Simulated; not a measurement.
# Rb2CuSbCl6: the cost of one run

Computed with an electronic-structure code (DFT PBE, scalar-relativistic, plane waves, PAW, unless a step's input says otherwise).

**1. The structure to begin with**

It takes space group Fm-3m (No. 225, cubic). Conventional cell: a = 10.414 Å, b = 10.414 Å, c = 10.414 Å, α = 90.00°, β = 90.00°, γ = 90.00°. Rb (site symmetry -43m) has 12 Cl at 3.68 Å as nearest neighbours. Cu (site symmetry m-3m) is surrounded by 6 Cl at 2.52 Å. Sb (site symmetry m-3m) is surrounded by 6 Cl at 2.68 Å. Cl (site symmetry 4mm) has 1 Cu at 2.52 Å and 1 Sb at 2.68 Å as nearest neighbours.

Structure file:

```
Rb Cu Sb Cl
1.0
     0.00000    5.20702    5.20702
     5.20702    0.00000    5.20702
     5.20702    5.20702    0.00000
Rb Cu Sb Cl
2 1 1 6
Direct
  0.75000 0.75000 0.75000
  0.25000 0.25000 0.25000
  0.50000 0.50000 0.50000
  0.00000 0.00000 0.00000
  0.74235 0.25765 0.25765
  0.25765 0.25765 0.74235
  0.25765 0.74235 0.74235
  0.25765 0.74235 0.25765
  0.74235 0.25765 0.74235
  0.74235 0.74235 0.25765
```

The structure comes from the Materials Project (structure only).

(A quick probe on a coarse mesh, which set the mesh and smearing, is not shown.)

**3. Relaxing cell and atoms**

The input, input.yaml:

```yaml
crystal:
  lattice:
    - [0.0, 5.207024, 5.207024]
    - [5.207024, 0.0, 5.207024]
    - [5.207024, 5.207024, 0.0]
  atoms:
    - { symbol: Rb, position: [0.75, 0.75, 0.75] }
    - { symbol: Rb, position: [0.25, 0.25, 0.25] }
    - { symbol: Cu, position: [0.5, 0.5, 0.5] }
    - { symbol: Sb, position: [0.0, 0.0, 0.0] }
    - { symbol: Cl, position: [0.742352, 0.257648, 0.257648] }
    - { symbol: Cl, position: [0.257648, 0.257648, 0.742352] }
    - { symbol: Cl, position: [0.257648, 0.742352, 0.742352] }
    - { symbol: Cl, position: [0.257648, 0.742352, 0.257648] }
    - { symbol: Cl, position: [0.742352, 0.257648, 0.742352] }
    - { symbol: Cl, position: [0.742352, 0.742352, 0.257648] }
basis:
  ecutwfc: 420
kpoints:
  mp_grid: { grid: [6, 6, 6] }
hamiltonian:
  xc: pbe
scf:
  occupations: { method: gaussian, width: 0.02 }
output:
  forces: true
  stress: true
  eigenvalues: true
relax:
  adjacent_minimum: "off"
  f_tol: 0.005
  max_steps: 80
  cell: { stress_tol: 0.05 }
```

Started as:

```
$ dft run input.yaml --threads 2 --pin off --max-ram 5120MiB --backend cpu --events-out ev --progress --plain --runs-dir out
```

Q: Estimate wall time and peak memory on 2 threads of Arm Neoverse V1, shared host.

About 47 s, with a peak of 0.7 GiB.
